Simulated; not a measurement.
# CH6FNSi: harmonic frequencies at the relaxed geometry in Python

At which frequencies does CH6FNSi vibrate? Aim: harmonic frequencies at the relaxed geometry, for CH6FNSi, run from a script.

Program: an electronic-structure code, driven from Python. Level of theory: r2SCAN/def2-SVP. These are calculated values, not measurements.

## Step 1: The system

Bond lengths: N1–C2 1.392 Å, C2–F3 1.355 Å, C2–Si4 1.833 Å, N1–H5 1.041 Å, N1–H6 1.059 Å, C2–H7 1.119 Å, Si4–H8 1.511 Å, Si4–H9 1.563 Å, Si4–H10 1.449 Å. Angles (14 of 15 angles, heavy atoms first): N1–C2–F3 104.4°, N1–C2–Si4 116.6°, F3–C2–Si4 108.0°, N1–C2–H7 110.5°, F3–C2–H7 107.8°, Si4–C2–H7 109.0°, C2–N1–H5 112.4°, C2–N1–H6 113.6°, C2–Si4–H8 109.6°, C2–Si4–H9 109.8°, C2–Si4–H10 117.1°, H5–N1–H6 105.4°, H8–Si4–H9 103.9°, H8–Si4–H10 108.9°.

The script holds or builds the structure itself.

## Step 2: The script

Contents of ch6fnsi_freq.py:

```python
"""Harmonic frequencies of CH6FNSi at its relaxed geometry."""

import itertools
import warnings

import dft as az
from ase import Atoms
from ase.data import atomic_numbers, covalent_radii
from ase.thermochemistry import IdealGasThermo
import numpy as np


def main() -> None:
    warnings.simplefilter("ignore", az.DeckWarning)

    geometry_ang = [
        ("N", [-0.4689, 1.1685, -0.9103]),
        ("C", [0.5713, 0.4228, -0.3619]),
        ("F", [1.1758, -0.1495, -1.4308]),
        ("Si", [0.0999, -0.91, 0.8048]),
        ("H", [-1.0558, 0.61, -1.564]),
        ("H", [-1.1409, 1.5547, -0.1886]),
        ("H", [1.3168, 1.0943, 0.1335]),
        ("H", [-0.8935, -1.8351, 0.1421]),
        ("H", [-0.6949, -0.3044, 2.0066]),
        ("H", [1.1731, -1.7025, 1.3715]),
    ]
    geometry = az.Crystal.molecule()
    for symbol, xyz in geometry_ang:
        geometry = geometry.atom(symbol, xyz)

    calculation = (
        geometry.calculation()
        .basis(gaussian="def2-SVP")
        .functional("r2SCAN")
    )
    symbols = [site.symbol for site in geometry.cartesian_sites]
    start = np.array([site.position_ang for site in geometry.cartesian_sites], dtype=float)
    data = calculation.relax(force_tolerance=0.003).run(threads=1).report
    end = np.array(data["positions_ang"])

    # pairs closer than 1.2 times the sum of covalent radii, before or after
    radius = [covalent_radii[atomic_numbers[s]] for s in symbols]
    span = lambda where, i, j: np.linalg.norm(where[i] - where[j])
    bonded = [(i, j) for i, j in itertools.combinations(range(len(symbols)), 2) if min(span(start, i, j), span(end, i, j)) < 1.2 * (radius[i] + radius[j])]
    print("pair        before    after (A)")
    for i, j in bonded:
        print(f"{symbols[i]}{i}-{symbols[j]}{j}".ljust(10), f"{span(start, i, j):8.4f} {span(end, i, j):8.4f}")
    for first, second in list(itertools.combinations(bonded, 2)):
        shared = set(first) & set(second)
        if shared and symbols[(j := shared.pop())] != "H":
            i, k = sorted((set(first) | set(second)) - {j})
            u, v = end[i] - end[j], end[k] - end[j]
            angle = np.degrees(np.arccos(np.clip(u @ v / np.linalg.norm(u) / np.linalg.norm(v), -1, 1)))
            print(f"final angle {symbols[i]}{i}-{symbols[j]}{j}-{symbols[k]}{k}: {angle:.2f} deg")

    # frequencies need a stationary point, so they are taken at the relaxed geometry
    minimum = az.Crystal.molecule()
    for symbol, place in zip(symbols, end):
        minimum = minimum.atom(symbol, place.tolist())
    vibrating = (
        minimum.calculation()
        .basis(gaussian="def2-SVP")
        .functional("r2SCAN")
        .phonons(temperatures=(298.15, 498.15, 100))
    )
    vib = vibrating.run(threads=1).report["vibrations"]
    sums = vib["harmonic_sums"]
    modes = [m["omega_inv_cm"] for m in sums["modes_at_gamma"] if m["rigid_motion"] == "no"]
    print("frequencies (1/cm):", " ".join(f"{w:.0f}" for w in modes))
    print("imaginary modes:", sum(w < 0 for w in modes), " zero-point energy:", round(sums["zero_point_energy_ev"], 4), "eV")
    # rigid rotor and ideal gas, symmetry number taken as one
    gas = IdealGasThermo(vib_energies=[w / 8065.544 for w in modes if w > 0], geometry="linear" if len(modes) == 3 * len(symbols) - 5 else "nonlinear",
                         atoms=Atoms(symbols, positions=end), symmetrynumber=1, spin=0.0)
    print(f"H(298 K) - E = {gas.get_enthalpy(298.15, verbose=False):.4f} eV")
    print(f"S(298 K, 1 bar) = {96485.33 * gas.get_entropy(298.15, 1e5, verbose=False):.1f} J/(mol K) with symmetry number 1")


if __name__ == "__main__":
    main()
```

## Step 3: What the engine is handed

The engine receives this input (first run):

```yaml
crystal:
  periodic: [false, false, false]
  atoms:
    - { symbol: "N", position_ang: [-0.4689, 1.1685, -0.9103] }
    - { symbol: C, position_ang: [0.5713, 0.4228, -0.3619] }
    - { symbol: F, position_ang: [1.1758, -0.1495, -1.4308] }
    - { symbol: Si, position_ang: [0.0999, -0.91, 0.8048] }
    - { symbol: H, position_ang: [-1.0558, 0.61, -1.564] }
    - { symbol: H, position_ang: [-1.1409, 1.5547, -0.1886] }
    - { symbol: H, position_ang: [1.3168, 1.0943, 0.1335] }
    - { symbol: H, position_ang: [-0.8935, -1.8351, 0.1421] }
    - { symbol: H, position_ang: [-0.6949, -0.3044, 2.0066] }
    - { symbol: H, position_ang: [1.1731, -1.7025, 1.3715] }
basis:
  gaussian:
    orbitals: def2-SVP
hamiltonian:
  xc: r2scan
relax:
  f_tol: 0.003
```

## Step 4: Running it

Run with:

```bash
$ python ch6fnsi_freq.py
```

Output:

```text
pair        before    after (A)
N0-C1        1.3924   1.4077
N0-H4        1.0410   1.0190
N0-H5        1.0590   1.0197
C1-F2        1.3548   1.4318
C1-Si3       1.8330   1.9095
C1-H6        1.1190   1.1052
Si3-H7       1.5106   1.4941
Si3-H8       1.5629   1.4926
Si3-H9       1.4495   1.4902
final angle C1-N0-H4: 112.62 deg
final angle C1-N0-H5: 112.97 deg
final angle N0-C1-F2: 113.27 deg
final angle N0-C1-Si3: 111.94 deg
final angle N0-C1-H6: 108.93 deg
final angle H4-N0-H5: 108.73 deg
final angle F2-C1-Si3: 105.63 deg
final angle F2-C1-H6: 105.27 deg
final angle Si3-C1-H6: 111.61 deg
final angle C1-Si3-H7: 107.28 deg
final angle C1-Si3-H8: 110.76 deg
final angle C1-Si3-H9: 109.83 deg
final angle H7-Si3-H8: 109.57 deg
final angle H7-Si3-H9: 109.68 deg
final angle H8-Si3-H9: 109.68 deg
frequencies (1/cm): 148 219 282 424 462 581 638 742 771 888 919 942 949 1098 1227 1310 1389 1652 2223 2234 2248 3050 3510 3601
imaginary modes: 0  zero-point energy: 1.9531 eV
H(298 K) - E = 2.1353 eV
S(298 K, 1 bar) = 311.3 J/(mol K) with symmetry number 1
```

Run time: 4.8 min. Hardware: 1 thread of Arm Neoverse V2, shared host; peak memory 0.28 GiB.

## Step 5: Inputs of later runs

The engine's inputs for the other runs:

Run 2, against run 1:

```diff
@@ -4,10 +4,10 @@
-    - { symbol: "N", position_ang: [-0.4689, 1.1685, -0.9103] }
-    - { symbol: C, position_ang: [0.5713, 0.4228, -0.3619] }
-    - { symbol: F, position_ang: [1.1758, -0.1495, -1.4308] }
-    - { symbol: Si, position_ang: [0.0999, -0.91, 0.8048] }
-    - { symbol: H, position_ang: [-1.0558, 0.61, -1.564] }
-    - { symbol: H, position_ang: [-1.1409, 1.5547, -0.1886] }
-    - { symbol: H, position_ang: [1.3168, 1.0943, 0.1335] }
-    - { symbol: H, position_ang: [-0.8935, -1.8351, 0.1421] }
-    - { symbol: H, position_ang: [-0.6949, -0.3044, 2.0066] }
-    - { symbol: H, position_ang: [1.1731, -1.7025, 1.3715] }
+    - { symbol: "N", position_ang: [-0.7158696242588037, 1.1351021115353364, -0.6610296666859459] }
+    - { symbol: C, position_ang: [0.4493479557895655, 0.48193282070396243, -0.21697725682422553] }
+    - { symbol: F, position_ang: [1.26377546925272, -0.011270639207317391, -1.2863664255872675] }
+    - { symbol: Si, position_ang: [0.04643854361368604, -1.0382323642351186, 0.8660454739991529] }
+    - { symbol: H, position_ang: [-1.3289117425783603, 0.5220696960352632, -1.1964490957307243] }
+    - { symbol: H, position_ang: [-0.5184783197356023, 1.9670552391821272, -1.2165628325026148] }
+    - { symbol: H, position_ang: [1.0845927686227397, 1.2085284715567084, 0.3215329738464421] }
+    - { symbol: H, position_ang: [-0.8937149936936786, -1.9006506900731528, 0.08846467353145787] }
+    - { symbol: H, position_ang: [-0.6001812828248517, -0.6202699258387546, 2.144768783360183] }
+    - { symbol: H, position_ang: [1.2959012258125853, -1.7954647196590545, 1.1594733725935422] }
@@ -19,2 +19,5 @@
-relax:
-  f_tol: 0.003
+phonons:
+  temperatures:
+    t_min: 298.15
+    t_max: 498.15
+    t_step: 100.0
```

## Step 6: Run by run

From the records of these 2 runs:

| run | kind of run | energy from run 2 (eV) | SCF cycles in all | CPU time (s) |
| --- | --- | --- | --- | --- |
| 1 | relaxation | 0.0000 | 182 | 120 |
| 2 | phonons | 0.0000 | 382 | 170 |

## Step 7: The relaxation of run 1, step by step

Step by step:

| step | energy from step 1 (eV) | largest force component (eV/Å) |
| --- | --- | --- |
| 1 | 0.0000 | 3.2668 |
| 2 | -0.2940 | 1.3323 |
| 3 | -0.3682 | 0.3955 |
| 4 | -0.4051 | 0.5971 |
| 5 | -0.3777 | 0.7741 |
| 6 | -0.4260 | 0.1692 |
| 7 | -0.4388 | 0.1522 |
| 8 | -0.4546 | 0.1167 |
| 9 | -0.4750 | 0.1746 |
| 10 | -0.4340 | 1.9210 |
| 11 | -0.4878 | 0.2145 |
| 12 | -0.5080 | 0.9742 |
| 13 | -0.5278 | 1.9451 |
| 14 | -0.6078 | 0.8305 |
| 15 | -0.6602 | 0.3338 |
| 16 | -0.6560 | 0.6093 |
| 17 | -0.6717 | 0.1111 |
| 18 | -0.6725 | 0.0795 |
| 19 | -0.6728 | 0.0521 |
| 20 | -0.6730 | 0.0170 |
| 21 | -0.6730 | 0.0088 |
| 22 | -0.6730 | 0.0009 |

Step 1 is the start. Steps 5, 10, 16 were tried and not accepted.

Before: Bond lengths: N1–C2 1.392 Å, C2–F3 1.355 Å, C2–Si4 1.833 Å, N1–H5 1.041 Å, N1–H6 1.059 Å, C2–H7 1.119 Å, Si4–H8 1.511 Å, Si4–H9 1.563 Å, Si4–H10 1.449 Å. Angles (14 of 15 angles, heavy atoms first): N1–C2–F3 104.4°, N1–C2–Si4 116.6°, F3–C2–Si4 108.0°, N1–C2–H7 110.5°, F3–C2–H7 107.8°, Si4–C2–H7 109.0°, C2–N1–H5 112.4°, C2–N1–H6 113.6°, C2–Si4–H8 109.6°, C2–Si4–H9 109.8°, C2–Si4–H10 117.1°, H5–N1–H6 105.4°, H8–Si4–H9 103.9°, H8–Si4–H10 108.9°.

After: Bond lengths: N1–C2 1.408 Å, C2–F3 1.432 Å, C2–Si4 1.909 Å, N1–H5 1.019 Å, N1–H6 1.020 Å, C2–H7 1.105 Å, Si4–H8 1.494 Å, Si4–H9 1.493 Å, Si4–H10 1.490 Å. Angles (14 of 15 angles, heavy atoms first): N1–C2–F3 113.3°, N1–C2–Si4 111.9°, F3–C2–Si4 105.6°, N1–C2–H7 108.9°, F3–C2–H7 105.3°, Si4–C2–H7 111.6°, C2–N1–H5 112.6°, C2–N1–H6 113.0°, C2–Si4–H8 107.3°, C2–Si4–H9 110.8°, C2–Si4–H10 109.8°, H5–N1–H6 108.7°, H8–Si4–H9 109.6°, H8–Si4–H10 109.7°.

## Step 8: Vibrations

Frequencies (cm⁻¹; negative: imaginary): 148, 219, 282, 424, 462, 581, 638, 742, 771, 888, 919, 942, 949, 1098, 1227, 1310, 1389, 1652, 2223, 2234, 2248, 3050, 3510, 3601.

## Step 9: What came out

| quantity | value |
| --- | --- |
| runs compared | 2 |
| moves of the relaxation of run 1 | 18 |
| energy gained in run 1 | 0.673 eV |
| last largest force component of run 1 | 0.0009 eV/Å |
| highest frequency | 3601 cm⁻¹ |
| imaginary modes | 0 |
| zero-point energy | 1.953 eV |

What this shows: Run 1: The relaxation took 18 moves; the largest shift is 1.270 Å, of atom 6 (H). So large a move can change the bonding: the results belong to the relaxed structure. All frequencies are real, so the geometry is a minimum. The values are harmonic; measured fundamentals also hold anharmonic shifts, mostly downward for stretches. The frequencies are harmonic and unscaled, in a modest basis. The entropy takes a symmetry number of 1; a symmetric molecule's is lower by R ln(sigma).
